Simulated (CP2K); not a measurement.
# AM1 run of GeH2ClO (SMILES [O][GeH2][Cl])

Aim: the vertical ionisation energy of GeH2ClO at AM1, from 2 runs. 

The results are computed with CP2K 2026.2.

5 further runs of the same task are left out: 5 that didn't finish. Runs told in other sessions of the task aren't counted.

### 1 Starting point

GeH2ClO has 5 atoms, charge 0, and is taken as a doublet. SMILES: `[O][GeH2][Cl]`. The coordinates come from a PBE0-D4/def2-TZVP relaxation.

Bond lengths: O1–Ge2 1.781 Å, Ge2–Cl3 2.144 Å, Ge2–H4 1.531 Å, Ge2–H5 1.531 Å. Angles: O1–Ge2–Cl3 110.8°, O1–Ge2–H4 106.5°, O1–Ge2–H5 106.5°, Cl3–Ge2–H4 108.2°, Cl3–Ge2–H5 108.2°, H4–Ge2–H5 116.7°.

### 2 The energy at AM1

Input file run.inp:

```
&GLOBAL
  PROJECT_NAME run
  RUN_TYPE ENERGY
  PRINT_LEVEL MEDIUM
&END GLOBAL

&FORCE_EVAL
  METHOD QUICKSTEP
  &DFT
    MULTIPLICITY 2
    LSD T
    &QS
      METHOD AM1
      EPS_DEFAULT 1.0E-10
      &SE
        &COULOMB
          CUTOFF [angstrom] 50
          RC_RANGE [angstrom] 0
        &END COULOMB
        &EXCHANGE
          CUTOFF [angstrom] 50
          RC_RANGE [angstrom] 0
        &END EXCHANGE
      &END SE
    &END QS
    &POISSON
      PERIODIC NONE
      POISSON_SOLVER ANALYTIC
    &END POISSON
    ! SCF settings
    &SCF
      SCF_GUESS ATOMIC
      EPS_SCF 1.0E-06
      MAX_SCF 50
      &OT
        MINIMIZER DIIS
        PRECONDITIONER FULL_SINGLE_INVERSE
      &END OT
      &OUTER_SCF
        EPS_SCF 1.0E-06
        MAX_SCF 8
      &END OUTER_SCF
    &END SCF
    ! extra output
    &PRINT
      &MOMENTS
        PERIODIC F
        REFERENCE COM
        MAX_MOMENT 1
      &END MOMENTS
      &MO_CUBES
        NLUMO 1
        NHOMO -1
        WRITE_CUBE F
      &END MO_CUBES
      &HIRSHFELD OFF
      &END HIRSHFELD
    &END PRINT
  &END DFT
  ! structure
  &SUBSYS
    &CELL
      ABC 18.8 18.6 18.5
      PERIODIC NONE
    &END CELL
    &COORD
      O     -0.272400    -0.591800     1.625500
      Ge     0.123700    -0.081200    -0.034500
      Cl    -1.347100     1.290100    -0.778900
      H      0.081000    -1.343800    -0.899000
      H      1.464600     0.653000     0.045400
    &END COORD
    &TOPOLOGY
      &CENTER_COORDINATES
      &END CENTER_COORDINATES
    &END TOPOLOGY
  &END SUBSYS
&END FORCE_EVAL
```

Run with:

```sh
$ OMP_NUM_THREADS=1 cp2k.psmp run.inp > run.out
```

The program printed:

```text
CP2K| version string:                                       CP2K version 2026.2
[...]
 GLOBAL| Method name                                                        CP2K
[...]
 GLOBAL| Run type                                                         ENERGY
[...]
                             - Atoms:                                          5
[...]
                             - Spherical basis functions:                     14
[...]
 Number of electrons:                                                         10
[...]
     1 OT DIIS     0.80E-01    0.0     0.18274323       -28.1749916152 -2.82E+01
[...]
    22 OT DIIS     0.80E-01    0.0     0.00000086       -29.5145827908 -3.38E-10
  *** SCF run converged in    22 steps ***
  Core-core repulsion energy [eV]:                            702.86209914550830
  Core Hamiltonian energy [eV]:                             -1314.83733436120565
  Two-electron integral energy [eV]:                         -382.31481294121562
  Electronic energy [eV]:                                   -1505.99474083181349
  Total energy [eV]:                                         -803.13264168630519
  Atomic reference energy [eV]:                               802.03893354413663
  Heat of formation [kcal/mol]:                               -25.22151092491228
[...]
 SE_DIPOLE| Moment [Debye]         -2.28492156       1.15507929       0.90604671
 SE_DIPOLE| Derivative [a.u.]       0.00000000       0.00000000       0.00000000
 *** WARNING in qs_scf_post_se.F:140 :: Printing of MO cube files not ***
 *** implemented for Semi-Empirical method.                           ***
 ENERGY| Total FORCE_EVAL ( QS ) energy [hartree]            -29.514582790790293
[...]
```

Wall time 0.93 s (1 thread of Arm Neoverse V2, shared host).

### 3 The singlet cation, same level

Input file mol.inp:

```
&FORCE_EVAL
    METHOD QUICKSTEP
    &DFT
        CHARGE 1
        &QS
            METHOD AM1
            EPS_DEFAULT 1.0E-10
            &SE
                &COULOMB
                    CUTOFF [angstrom] 50
                    RC_RANGE [angstrom] 0
                &END COULOMB
                &EXCHANGE
                    CUTOFF [angstrom] 50
                    RC_RANGE [angstrom] 0
                &END EXCHANGE
            &END SE
        &END QS
        &POISSON
            PERIODIC NONE
            POISSON_SOLVER ANALYTIC
        &END POISSON
        &SCF
            SCF_GUESS ATOMIC
            EPS_SCF 1.0E-06
            MAX_SCF 50
            &OT
                MINIMIZER DIIS
                PRECONDITIONER FULL_SINGLE_INVERSE
            &END OT
            &OUTER_SCF
                EPS_SCF 1.0E-06
                MAX_SCF 8
            &END OUTER_SCF
        &END SCF
        &PRINT
            &MOMENTS
                PERIODIC F
                REFERENCE COM
                MAX_MOMENT 1
            &END MOMENTS
            &MO_CUBES
                NLUMO 1
                NHOMO -1
                WRITE_CUBE F
            &END MO_CUBES
            &HIRSHFELD OFF
            &END HIRSHFELD
        &END PRINT
    &END DFT
    &SUBSYS
        &CELL
            ABC 18.8 18.6 18.5
            PERIODIC NONE
        &END CELL
        &COORD
            O     -0.272400    -0.591800     1.625500
            Ge     0.123700    -0.081200    -0.034500
            Cl    -1.347100     1.290100    -0.778900
            H      0.081000    -1.343800    -0.899000
            H      1.464600     0.653000     0.045400
        &END COORD
        &TOPOLOGY
            &CENTER_COORDINATES
            &END CENTER_COORDINATES
        &END TOPOLOGY
    &END SUBSYS
&END FORCE_EVAL

&GLOBAL
    PROJECT_NAME mol
    RUN_TYPE ENERGY
    PRINT_LEVEL MEDIUM
&END GLOBAL
```

Run with:

```sh
$ OMP_NUM_THREADS=1 cp2k.psmp -i mol.inp -o mol.out
```

The program printed:

```text
CP2K| version string:                                       CP2K version 2026.2
[...]
 GLOBAL| Method name                                                        CP2K
[...]
 GLOBAL| Run type                                                         ENERGY
[...]
                             - Atoms:                                          5
[...]
                             - Spherical basis functions:                     14
[...]
 Number of electrons:                                                         18
[...]
     1 OT DIIS     0.80E-01    0.0     0.39177507       -27.7506904524 -2.78E+01
[...]
    16 OT DIIS     0.80E-01    0.0     0.00000099       -29.0517370777 -7.38E-11
  *** SCF run converged in    16 steps ***
  Core-core repulsion energy [eV]:                            702.86209914550830
  Core Hamiltonian energy [eV]:                             -1268.59531470575234
  Two-electron integral energy [eV]:                         -449.60950752189655
  Electronic energy [eV]:                                   -1493.40006846670053
  Total energy [eV]:                                         -790.53796932119212
  Atomic reference energy [eV]:                               802.03893354413663
  Heat of formation [kcal/mol]:                               265.21855658938665
[...]
 SE_DIPOLE| Moment [Debye]         -3.90628708       2.86005296      -0.32428717
 SE_DIPOLE| Derivative [a.u.]       0.00000000       0.00000000       0.00000000
 *** WARNING in qs_scf_post_se.F:140 :: Printing of MO cube files not ***
 *** implemented for Semi-Empirical method.                           ***
 ENERGY| Total FORCE_EVAL ( QS ) energy [hartree]            -29.051737077705454
[...]
```

It took 0.54 s on 1 thread of Arm Neoverse V2, shared host.

### 4 Outcome

Level: AM1.

| quantity | value |
| --- | --- |
| doublet GeH2ClO: total energy | -29.51458 Eh |
| doublet GeH2ClO: dipole moment | 2.72 D |
| doublet GeH2ClO: heat of formation | -25.2 kcal/mol |
| singlet cation: total energy | -29.05174 Eh |
| singlet cation: heat of formation | 265.2 kcal/mol |
| vertical ionisation energy (to the singlet cation) | 12.595 eV |

Removing an electron at fixed nuclei costs 12.59 eV (1215 kJ/mol). Only the singlet of the ionised species was computed; a triplet could lie lower.
